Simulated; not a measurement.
**Zr2As: one candidate structure**

Aim: relax Zr2As from this start, ThCu2 type (P6/mmm, No. 191), and see where it ends.

Computed with an electronic-structure code (DFT PBE, scalar-relativistic, plane waves, PAW, unless a step's input says otherwise).

**1. The system as given**

It takes space group P6/mmm (No. 191, hexagonal). The conventional cell has a = 4.229 Å, b = 4.229 Å, c = 3.339 Å, α = 90.00°, β = 90.00°, γ = 120.00°. Around Zr (site symmetry -6m2) lie 3 Zr at 2.44 Å and 6 As at 2.96 Å. Around As (site symmetry 6/mmm) lie 12 Zr at 2.96 Å.

As a file:

```
CELL_PARAMETERS angstrom
4.22933 0.00000 0.00000
-2.11467 3.66271 0.00000
0.00000 0.00000 3.33895
ATOMIC_POSITIONS crystal
Zr 0.33333 0.66667 0.50000
Zr 0.66667 0.33333 0.50000
As 0.00000 0.00000 0.00000
```

**2. A first look at the start**

input.yaml reads:

```yaml
crystal:
  lattice:
    - [4.2293326742, 0.0, 0.0]
    - [-2.1146663371, 3.6627095369, 0.0]
    - [0.0, 0.0, 3.3389471837]
  atoms:
    - { symbol: Zr, position: [0.3333333333, 0.6666666667, 0.5] }
    - { symbol: Zr, position: [0.6666666667, 0.3333333333, 0.5] }
    - { symbol: As, position: [0.0, 0.0, 0.0] }
basis:
  ecutwfc: 420
kpoints:
  mp_grid: { grid: [6, 6, 6] }
hamiltonian:
  xc: pbe
scf:
  occupations: { method: gaussian, width: 0.1 }
  lower_state_search: "off"
output:
  forces: true
  stress: true
  eigenvalues: true
```

Run with:

```bash
$ dft run input.yaml --threads 1 --pin off --max-ram 2560MiB --backend cpu --events-out ev --progress --plain --runs-dir out
```

What it wrote, cut to the lines that bear on the results:

```text
[...]
SCF converged after 7 iterations
Free energy (F): -13221.802663 eV
[...]
E sigma→0 (E₀):  -13221.792449 eV
Entropy (-TS):   -0.020427 eV (-6.809 meV/atom)
Fermi energy:    17.923081 eV
[...]
--- Forces (eV/Å), atoms counted from 1 ---
  atom   1  Zr     0.00000000     0.00000000     0.00000000
  atom   2  Zr     0.00000000    -0.00000000     0.00000000
  atom   3  As     0.00000000    -0.00000000     0.00000000
[...]
--- Stress (GPa, compression-positive) ---
       37.758542      -0.000000       0.000000
        0.000000      37.758542       0.000000
        0.000000       0.000000       1.559260
  P = ⅓ Tr σ = 25.6921 GPa (256.921 kbar)
--- Band table (eV; the first three rows and the last of 28) ---
  k-point 0: bands = ["-31.1047", "-29.9067", "-18.1474", "-18.1474", "-18.1315", "-18.1315", "-18.1255", "-10.2261", "-10.2261", "-8.9243", "-8.0122", "-7.5409", "-7.5409", "5.1990", "14.3286", "14.3286", "14.8376", "18.2833", "18.2834", "18.2834", "19.0784", "19.8219", "19.8219", "19.8587"]
[...]
```

It took 2.6 s on 1 thread of Arm Neoverse V1, shared host; peak memory 0.33 GiB.

Read-out: pressure 25.7 GPa, largest force 0.00 eV/Å, gap on this mesh none (metal). With stress or forces this large, a rough relaxation on a coarse mesh goes ahead of the careful one.

(Part 1 of 3 ends here.)
